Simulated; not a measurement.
**Sb: one candidate of a structure search**

Aim: relax a trial structure of Sb and see where it ends.

Program: an electronic-structure code. Level of theory: DFT PBE, scalar-relativistic, plane waves, PAW. These are calculated values, not measurements.

### Step 1. The structure to begin with

Symmetry: Cmmm, No. 65, orthorhombic system. Conventional cell: a = 3.484 Å, b = 5.533 Å, c = 3.690 Å, α = 90.00°, β = 90.00°, γ = 90.00°. Around Sb (site symmetry mmm) lie 8 Sb at 3.27 to 3.69 Å.

As a file:

```
CELL_PARAMETERS angstrom
1.74196 -2.76626 0.00000
1.74196 2.76626 0.00000
0.00000 0.00000 3.68996
ATOMIC_POSITIONS crystal
Sb 0.00000 0.00000 0.50000
```

The cell is invented: random cell by space group and Wyckoff sites (Cmmm, No. 65). Its size is a rough estimate.

### Step 2. The guess as it stands, on a coarse mesh

The input, input.yaml:

```yaml
crystal:
  lattice:
    - [1.74196026, -2.766258, 0.0]
    - [1.74196026, 2.766258, 0.0]
    - [0.0, 0.0, 3.68995652]
  atoms:
    - { symbol: Sb, position: [0.0, 0.0, 0.5] }
basis:
  ecutwfc: 420
kpoints:
  mp_grid: { grid: [6, 6, 6] }
hamiltonian:
  xc: pbe
scf:
  occupations: { method: gaussian, width: 0.1 }
  lower_state_search: "off"
output:
  forces: true
  stress: true
  eigenvalues: true
```

On the command line:

```console
$ dft run input.yaml --threads 1 --pin off --max-ram 2560MiB --backend cpu --events-out ev --progress --plain --runs-dir out
```

Log, cut to the lines that bear on the results:

```text
[...]
SCF converged after 6 iterations
Free energy (F): -6484.050075 eV
[...]
E sigma→0 (E₀):  -6484.047411 eV
Entropy (-TS):   -0.005328 eV (-5.328 meV/atom)
Fermi energy:    7.559598 eV
[...]
--- Forces (eV/Å), atoms counted from 1 ---
  atom   1  Sb     0.00000000     0.00000000     0.00000000
[...]
--- Stress (GPa, compression-positive) ---
        1.634468       0.000000       0.000000
        0.000000      -6.016151       0.000000
        0.000000       0.000000     -10.274994
  P = ⅓ Tr σ = -4.8856 GPa (-48.856 kbar)
--- Band table (eV; the first three rows and the last of 52) ---
  k-point 0: bands = ["-21.5794", "-21.5470", "-21.5040", "-21.4694", "-21.4603", "-3.7786", "8.0547", "11.9954", "12.2951", "12.8178", "17.2945", "17.5583"]
[...]
```

It took 1.8 s on 1 thread of AMD EPYC 7R43 (Zen 3), shared host; peak memory 0.34 GiB.

Read-out: pressure -4.9 GPa, largest force 0.00 eV/Å, gap on this mesh none (metal). A cheap, loose relaxation comes first.

### Step 3. Rough relaxation on the coarse mesh

input.yaml, as its differences from that of step 2:

```diff
@@ -20 +20,6 @@
   eigenvalues: true
+relax:
+  adjacent_minimum: "off"
+  f_tol: 0.04
+  max_steps: 70
+  cell: { stress_tol: 0.4 }
```

On the command line:

```console
$ dft run input.yaml --threads 1 --pin off --max-ram 2560MiB --backend cpu --events-out ev --progress --plain --runs-dir out
```

Log:

```text
Warning: RAYON_NUM_THREADS=1 ignored (pool sized by the plan → 1); use --threads N
Engine: dft, x86_64-unknown-linux-gnu
Pseudopotentials: kind: paw
Pseudopotential: Sb, paw, valence charge 15, recommended cutoff 420 eV (normal), Sb.paw
Functional definition: PBE
  parameter kappa = 0.804
  parameter beta = 0.06672455060314922
  exchange = pbe_x(kappa = kappa, mu = beta*pi^2/3)
  correlation = pbe_c(beta = beta)
Crystal: 1 atoms, lattice volume = 35.562 Å³
Basis set: ecut = 420 eV, 717 PW (Γ), exchange–correlation on 48×48×50 points (8 copies of the dense FFT grid, shifted against one another)
Bands: 12, of which v1, the nominal top of the filled ones, is band 8 counted from 1 (7 counted from 0)
Symmetry: 8 space group operations
Space group: Cmmm (ITA 65), of the structure as read, at distance tolerance 3.3e-5 Å
k-points: 52 of 216
Non-local potential: Sb, projectors of the file, l = 0: 2, l = 1: 2, l = 2: 2, l = 3: 2
PAW form: soft (Blöchl's): semilocal exchange-correlation on the pseudo side does not see the compensation charge
PAW one-centre angular grid: Sb, 590 points (default); XC on 64 Gauss nodes
Initial density: superposition of atomic densities (neutral atoms: chi_scale 0, normalization atom), corrected by the library's trained network
Initial wavefunctions: pseudopotential atomic-orbital guess
Functional: x = pbe(κ = 0.804, μ = 0.2195149727645171), c = pbe(β = 0.06672455060314922)
SCF iter   1: F=—  HF=-6484.050919 eV  |F-HF|=—  |Δ(HF+E_count)|=         —  Δρ=1.81e-3  dr2=1.66e-3  ethr=1.77e-3  ⟨swp⟩=5.2  Hψ=3670  notcnv=0
preconditioner: auto → none  [metal: Δε(μ)=0.139 eV  Ē_g=11.172 eV  σ=0.100 eV  W_gap=0.48  n_scr=8 (ndim 8)  ℏωp=13.9 eV  f_vac=0.000  D(μ)=1.09/eV (n_scr^D=8)  sad-step TF]
SCF iter   2: F=—  HF=-6484.050024 eV  |F-HF|=—  |Δ(HF+E_count)|=   8.94e-4  Δρ=1.12e-3  dr2=5.93e-4  ethr=1.10e-5  ⟨swp⟩=2.9  Hψ=1394  notcnv=0
SCF iter   3: F=—  HF=-6484.050112 eV  |F-HF|=—  |Δ(HF+E_count)|=   8.77e-5  Δρ=4.52e-4  dr2=7.87e-5  ethr=3.95e-6  ⟨swp⟩=2.5  Hψ=840  notcnv=0
SCF iter   4: F=—  HF=-6484.050076 eV  |F-HF|=—  |Δ(HF+E_count)|=   3.56e-5  Δρ=1.28e-4  dr2=8.63e-6  ethr=5.25e-7  ⟨swp⟩=2.0  Hψ=983  notcnv=0
SCF iter   5: F=—  HF=-6484.050075 eV  |F-HF|=—  |Δ(HF+E_count)|=   1.74e-6  Δρ=2.33e-5  dr2=1.80e-7  ethr=5.76e-8  ⟨swp⟩=2.8  Hψ=990  notcnv=0
SCF iter   6: F=-6484.050075 eV  HF=-6484.050075 eV  |F-HF|=4.08e-9  |Δ(HF+E_count)|=   4.21e-8  Δρ=4.01e-6  dr2=4.05e-9  ethr=6.67e-10  ⟨swp⟩=7.2  Hψ=2843  notcnv=0
SCF 1 converged in 6 iterations: F = -6484.050075 eV  dr2 = 4.05e-9
relax step   1: F+E_penalty+E_count = -6484.05007479 eV  Δ(F+E_penalty+E_count) = +0.000e0 eV  max|allowed force component| = 0.000e0 eV/Å  Δτ_max = 0.0000 Å  P = -4.886 GPa  Ω = 35.562 Å³  (6 SCF iters, dr2 threshold 1.00e-7 eV, accepted)
Crystal: 1 atoms, lattice volume = 33.228 Å³
Basis set: ecut = 420 eV, 647 PW (Γ), exchange–correlation on 48×48×50 points (8 copies of the dense FFT grid, shifted against one another)
Initial density: handed on by an earlier stage of this run
Initial wavefunctions: those handed on with the density
iter 1 solved again at ethr=3.80e-6 eV; its pass at ethr=3.10e-3 eV (dr2=5.71e-4 eV) is discarded
SCF iter   1: F=—  HF=-6484.191533 eV  |F-HF|=—  |Δ(HF+E_count)|=         —  Δρ=1.27e-3  dr2=6.11e-4  ethr=3.80e-6  ⟨swp⟩=2.2  Hψ=5811  notcnv=0
preconditioner: auto → none  [insulator: Δε(μ)=0.134 eV  Ē_g=11.510 eV  σ=0.100 eV  W_gap=0.57  n_scr=8 (ndim 8)  ℏωp=14.4 eV  f_vac=0.000  D(μ)=0.52/eV (n_scr^D=0)  ε∞_Penn≈2.6]
SCF iter   2: F=—  HF=-6484.191608 eV  |F-HF|=—  |Δ(HF+E_count)|=   7.47e-5  Δρ=6.30e-4  dr2=1.38e-4  ethr=3.80e-6  ⟨swp⟩=1.0  Hψ=626  notcnv=0
SCF iter   3: F=—  HF=-6484.191655 eV  |F-HF|=—  |Δ(HF+E_count)|=   4.72e-5  Δρ=5.35e-5  dr2=7.57e-7  ethr=9.18e-7  ⟨swp⟩=1.6  Hψ=674  notcnv=0
SCF iter   4: F=—  HF=-6484.191658 eV  |F-HF|=—  |Δ(HF+E_count)|=   2.77e-6  Δρ=6.57e-6  dr2=1.24e-8  ethr=6.67e-10  ⟨swp⟩=7.0  Hψ=3194  notcnv=0
SCF iter   5: F=-6484.191658 eV  HF=-6484.191658 eV  |F-HF|=1.71e-10  |Δ(HF+E_count)|=   2.23e-9  Δρ=1.55e-6  dr2=5.08e-10  ethr=8.26e-11  ⟨swp⟩=2.1  Hψ=2089  notcnv=0
SCF 2 converged in 5 iterations: F = -6484.191658 eV  dr2 = 5.08e-10
relax step   2: F+E_penalty+E_count = -6484.19165794 eV  Δ(F+E_penalty+E_count) = -1.416e-1 eV  max|allowed force component| = 0.000e0 eV/Å  Δτ_max = 0.0000 Å  P = -3.818 GPa  Ω = 33.228 Å³  energy of the carried Pulay correction = +3.982e-4 eV  (5 SCF iters, dr2 threshold 1.00e-7 eV, accepted)
Crystal: 1 atoms, lattice volume = 31.373 Å³
Basis set: ecut = 420 eV, 611 PW (Γ), exchange–correlation on 48×48×50 points (8 copies of the dense FFT grid, shifted against one another)
iter 1 solved again at ethr=4.65e-6 eV; its pass at ethr=3.10e-3 eV (dr2=6.97e-4 eV) is discarded
SCF iter   1: F=—  HF=-6484.283309 eV  |F-HF|=—  |Δ(HF+E_count)|=         —  Δρ=1.42e-3  dr2=8.15e-4  ethr=4.65e-6  ⟨swp⟩=2.1  Hψ=5759  notcnv=0
preconditioner: auto → none  [insulator: Δε(μ)=0.161 eV  Ē_g=11.807 eV  σ=0.100 eV  W_gap=0.66  n_scr=8 (ndim 8)  ℏωp=14.8 eV  f_vac=0.000  D(μ)=0.48/eV (n_scr^D=0)  ε∞_Penn≈2.6]
SCF iter   2: F=—  HF=-6484.283170 eV  |F-HF|=—  |Δ(HF+E_count)|=   1.39e-4  Δρ=5.99e-4  dr2=1.21e-4  ethr=4.65e-6  ⟨swp⟩=1.5  Hψ=669  notcnv=0
SCF iter   3: F=—  HF=-6484.283184 eV  |F-HF|=—  |Δ(HF+E_count)|=   1.32e-5  Δρ=9.13e-5  dr2=2.28e-6  ethr=8.07e-7  ⟨swp⟩=1.9  Hψ=721  notcnv=0
SCF iter   4: F=—  HF=-6484.283183 eV  |F-HF|=—  |Δ(HF+E_count)|=   1.03e-6  Δρ=7.58e-6  dr2=2.05e-8  ethr=6.67e-10  ⟨swp⟩=4.6  Hψ=3485  notcnv=0
SCF iter   5: F=-6484.283183 eV  HF=-6484.283183 eV  |F-HF|=5.28e-11  |Δ(HF+E_count)|=   2.73e-9  Δρ=9.98e-7  dr2=1.72e-10  ethr=1.37e-10  ⟨swp⟩=2.6  Hψ=1970  notcnv=0
SCF 3 converged in 5 iterations: F = -6484.283183 eV  dr2 = 1.72e-10
relax step   3: F+E_penalty+E_count = -6484.28318251 eV  Δ(F+E_penalty+E_count) = -9.152e-2 eV  max|allowed force component| = 0.000e0 eV/Å  Δτ_max = 0.0000 Å  P = -2.407 GPa  Ω = 31.373 Å³  energy of the carried Pulay correction = +7.342e-4 eV  (5 SCF iters, dr2 threshold 1.00e-7 eV, accepted)
[... from here on, the SCF cycles and remarks between the steps are left out ...]
relax step   4: F+E_penalty+E_count = -6484.31211825 eV  Δ(F+E_penalty+E_count) = -2.894e-2 eV  max|allowed force component| = 0.000e0 eV/Å  Δτ_max = 0.0000 Å  P = -0.755 GPa  Ω = 30.343 Å³  energy of the carried Pulay correction = +9.293e-4 eV  (4 SCF iters, dr2 threshold 1.00e-7 eV, accepted)
relax step   5: F+E_penalty+E_count = -6484.35691131 eV  Δ(F+E_penalty+E_count) = -4.479e-2 eV  max|allowed force component| = 0.000e0 eV/Å  Δτ_max = 0.0000 Å  P = +0.618 GPa  Ω = 29.604 Å³  energy of the carried Pulay correction = +1.073e-3 eV  (5 SCF iters, dr2 threshold 1.00e-7 eV, accepted)
relax step   6: F+E_penalty+E_count = -6484.37249102 eV  Δ(F+E_penalty+E_count) = -1.558e-2 eV  max|allowed force component| = 0.000e0 eV/Å  Δτ_max = 0.0000 Å  P = +1.125 GPa  Ω = 29.739 Å³  energy of the carried Pulay correction = +1.047e-3 eV  (4 SCF iters, dr2 threshold 1.00e-7 eV, accepted)
relax step   7: F+E_penalty+E_count = -6484.42183834 eV  Δ(F+E_penalty+E_count) = -4.935e-2 eV  max|allowed force component| = 0.000e0 eV/Å  Δτ_max = 0.0000 Å  P = -0.357 GPa  Ω = 30.464 Å³  energy of the carried Pulay correction = +9.082e-4 eV  (5 SCF iters, dr2 threshold 1.00e-7 eV, accepted)
relax step   8: F+E_penalty+E_count = -6484.44479392 eV  Δ(F+E_penalty+E_count) = -2.296e-2 eV  max|allowed force component| = 0.000e0 eV/Å  Δτ_max = 0.0000 Å  P = +0.164 GPa  Ω = 30.071 Å³  energy of the carried Pulay correction = +9.858e-4 eV  (5 SCF iters, dr2 threshold 1.00e-7 eV, accepted)
relax step   9: F+E_penalty+E_count = -6484.44665319 eV  Δ(F+E_penalty+E_count) = -1.859e-3 eV  max|allowed force component| = 0.000e0 eV/Å  Δτ_max = 0.0000 Å  P = +1.391 GPa  Ω = 29.250 Å³  energy of the carried Pulay correction = +1.148e-3 eV  (4 SCF iters, dr2 threshold 1.00e-7 eV, accepted)
relax step  10: F+E_penalty+E_count = -6484.44833033 eV  Δ(F+E_penalty+E_count) = -1.677e-3 eV  max|allowed force component| = 0.000e0 eV/Å  Δτ_max = 0.0000 Å  P = +0.562 GPa  Ω = 29.651 Å³  energy of the carried Pulay correction = +1.070e-3 eV  (4 SCF iters, dr2 threshold 1.00e-7 eV, accepted)
relax step  11: F+E_penalty+E_count = -6484.45171511 eV  Δ(F+E_penalty+E_count) = -3.385e-3 eV  max|allowed force component| = 0.000e0 eV/Å  Δτ_max = 0.0000 Å  P = -0.239 GPa  Ω = 30.108 Å³  energy of the carried Pulay correction = +9.802e-4 eV  (4 SCF iters, dr2 threshold 1.00e-7 eV, accepted)
relax step  12: F+E_penalty+E_count = -6484.45194438 eV  Δ(F+E_penalty+E_count) = -2.293e-4 eV  max|allowed force component| = 0.000e0 eV/Å  Δτ_max = 0.0000 Å  P = -0.051 GPa  Ω = 30.130 Å³  energy of the carried Pulay correction = +9.762e-4 eV  (3 SCF iters, dr2 threshold 1.00e-7 eV, accepted)
relax step  13: F+E_penalty+E_count = -6484.46148444 eV  Δ(F+E_penalty+E_count) = -9.540e-3 eV  max|allowed force component| = 0.000e0 eV/Å  Δτ_max = 0.0000 Å  P = +0.505 GPa  Ω = 30.130 Å³  stress off target by 1.72e0 GPa  SCF on the basis re-selected at this cell (its energy is not comparable with the rows above)  (5 SCF iters)
relax step  14: F+E_penalty+E_count = -6484.46697899 eV  Δ(F+E_penalty+E_count) = -5.495e-3 eV  max|allowed force component| = 0.000e0 eV/Å  Δτ_max = 0.0000 Å  P = +0.087 GPa  Ω = 30.363 Å³  energy of the carried Pulay correction = -4.631e-5 eV  (4 SCF iters, dr2 threshold 1.00e-7 eV, accepted)
relax step  15: F+E_penalty+E_count = -6484.46811198 eV  Δ(F+E_penalty+E_count) = -1.133e-3 eV  max|allowed force component| = 0.000e0 eV/Å  Δτ_max = 0.0000 Å  P = +0.015 GPa  Ω = 30.402 Å³  energy of the carried Pulay correction = -5.403e-5 eV  (3 SCF iters, dr2 threshold 1.00e-7 eV, accepted)
iter 1 solved again at ethr=4.28e-8 eV; its pass at ethr=3.10e-3 eV (dr2=6.41e-6 eV) is discarded
SCF iter   1: F=—  HF=-6484.468147 eV  |F-HF|=—  |Δ(HF+E_count)|=         —  Δρ=2.97e-5  dr2=5.46e-8  ethr=4.28e-8  ⟨swp⟩=3.6  Hψ=5422  notcnv=0
preconditioner: auto → none  [metal: Δε(μ)=0.047 eV  Ē_g=12.130 eV  σ=0.100 eV  W_gap=0.26  n_scr=6 (ndim 8)  ℏωp=15.1 eV  f_vac=0.003  D(μ)=0.81/eV (n_scr^D=6)]
SCF iter   2: F=—  HF=-6484.468148 eV  |F-HF|=—  |Δ(HF+E_count)|=   1.07e-6  Δρ=1.50e-5  dr2=1.38e-8  ethr=3.64e-10  ⟨swp⟩=2.5  Hψ=896  notcnv=0
SCF iter   3: F=-6484.468148 eV  HF=-6484.468148 eV  |F-HF|=3.04e-10  |Δ(HF+E_count)|=   5.51e-8  Δρ=1.32e-6  dr2=4.17e-10  ethr=4.27e-12  ⟨swp⟩=4.9  Hψ=3131  notcnv=0
SCF 16 converged in 3 iterations: F = -6484.468148 eV  dr2 = 4.17e-10
relax step  16: F+E_penalty+E_count = -6484.46814771 eV  Δ(F+E_penalty+E_count) = -3.574e-5 eV  max|allowed force component| = 0.000e0 eV/Å  Δτ_max = 0.0000 Å  P = +0.013 GPa  Ω = 30.402 Å³  stress off target by 1.71e-1 GPa  SCF on the basis re-selected at this cell (its energy is not comparable with the rows above)  (3 SCF iters)
basis re-selected at this cell: Δ(F+E_penalty+E_count) = -3.574e-5 eV, ΔP = -0.002 GPa vs the last step (what re-selecting the basis moved, of the pressure what is left beyond the Pulay correction that the steps carried, after the strain that the cell walked since its last selection, with what the two solves' SCF thresholds leave and, on support functions, any second-order correction that the steps lacked; it is no measure of the basis error at this ecutwfc). This SCF's stress stands 1.71e-1 GPa from its target on what of the cell is left free (relax.cell.stress_tol is 4.00e-1 GPa) and its largest allowed force component is 0.00e0 eV/Å (relax.f_tol is 4.00e-2 eV/Å): within both
SCF converged after 3 iterations
Free energy (F): -6484.468148 eV
Harris-Foulkes:  -6484.468148 eV  (|F-HF|=3.04e-10)
Internal energy: -6484.464109 eV  (E = F + TS)
E sigma→0 (E₀):  -6484.466129 eV
Entropy (-TS):   -0.004038 eV (-4.038 meV/atom)
Fermi energy:    9.905399 eV
--- Per-component energies (eV) ---
  E_band       = -170.592680
  E_kinetic    = 206.424804
  E_local      = -1585.356899  (includes V_loc(G=0)·N_el)
  E_nonlocal   = 361.910316
  E_hartree    = 718.158845
  E_xc         = -138.281011
  E_vxc        = -96.022170  (∫ρ·V_xc dr)
  E_paw        = -4575.029250  (= ΣΔE_a)
  E_vpaw       = -493.867447  (= ΣTr[D̂ρ^β])
  E_aug_tail   = -0.000002  (compensation charges beyond the density's cutoff)
  E_ewald      = -1472.290912
  E_smearing   = -0.004038  (= −TS)
  E_closure    = 0.000000  (closes the sum)
  Σ components = -6484.468148   (vs F -6484.468148, Δ=0.00e0)
--- Forces (eV/Å), atoms counted from 1 ---
  atom   1  Sb    -0.00000000     0.00000000     0.00000000
  max |Σ_I F_I| component: 4.93e-32 eV/Å
--- Stress (GPa, compression-positive) ---
        0.097916       0.000000       0.000000
        0.000000      -0.171142       0.000000
        0.000000       0.000000       0.113257
  P = ⅓ Tr σ = 0.0133 GPa (0.133 kbar)
--- Band table (eV; the first three rows and the last of 52) ---
  k-point 0: bands = ["-19.4818", "-19.4436", "-19.3009", "-19.2966", "-19.2947", "-2.5550", "12.4065", "13.1486", "13.1958", "16.4763", "16.9769", "17.9607"]
  k-point 1: bands = ["-19.4805", "-19.4134", "-19.3050", "-19.3031", "-19.3003", "-2.1904", "9.4133", "13.4954", "13.5427", "17.2927", "18.0737", "20.3843"]
  k-point 2: bands = ["-19.4780", "-19.3528", "-19.3218", "-19.3199", "-19.2990", "-1.2069", "5.9548", "14.3455", "14.3933", "18.1982", "19.1202", "22.8753"]
  k-point 51: bands = ["-19.3992", "-19.3805", "-19.3774", "-19.2267", "-19.2255", "5.0577", "7.9140", "8.0347", "8.4028", "14.4483", "14.6201", "14.7589"]
--- Relaxed structure (14 steps of the walk, 14 accepted, 2 SCFs on fresh bases) ---
  F+E_penalty+E_count = -6484.46814771 eV   max|allowed force component| = 0.000e0 eV/Å   (the final SCF, on the basis selected at the relaxed cell)
  cell:  # Å, volume = 30.4020 Å³
    - [2.1748138451125496, -2.197700783749998, 0.0]
    - [2.1748138451125496, 2.197700783749998, 0.0]
    - [0.0, 0.0, 3.180397968699401]
  atoms:
    - { symbol: Sb, position: [0.0, 0.0, 0.5] }
```

Wall time 25 s (1 thread of AMD EPYC 7R43 (Zen 3), shared host); peak memory 0.36 GiB.

Step by step:

```csv
step,E - E(step 1) (eV/cell),largest force component (eV/Å),pressure (GPa),volume (Å³)
1,0.0000,0.0000,-4.89,35.56
2,-0.1416,0.0000,-3.82,33.23
3,-0.2331,0.0000,-2.41,31.37
4,-0.2620,0.0000,-0.75,30.34
5,-0.3068,0.0000,0.62,29.60
6,-0.3224,0.0000,1.13,29.74
7,-0.3718,0.0000,-0.36,30.46
8,-0.3947,0.0000,0.16,30.07
9,-0.3966,0.0000,1.39,29.25
10,-0.3983,0.0000,0.56,29.65
11,-0.4016,0.0000,-0.24,30.11
12,-0.4019,0.0000,-0.05,30.13
13,-0.4114,0.0000,0.50,30.13
14,-0.4169,0.0000,0.09,30.36
15,-0.4180,0.0000,0.02,30.40
16,-0.4181,0.0000,0.01,30.40
```

Step 1 is the start. Steps 13, 16 each repeat the geometry before them on a plane-wave basis chosen anew, so the energy can jump there without any move.

Lengths and angles in the start's conventional setting:

|  | before | after | change |
| --- | --- | --- | --- |
| a (Å) | 3.484 | 4.350 | +24.8 % |
| b (Å) | 5.533 | 4.395 | -20.6 % |
| c (Å) | 3.690 | 3.180 | -13.8 % |
| volume (Å³/atom) | 35.56 | 30.40 | -14.5 % |
| shortest distance (Å) | 3.269 | 3.092 | -5.4 % |
| space group (0.01 Å) | Cmmm | Cmmm | same |

Forces and stress were held to the start's 8 operations: a distortion of lower symmetry was not tested.

(Continued in part 2 of 2.)
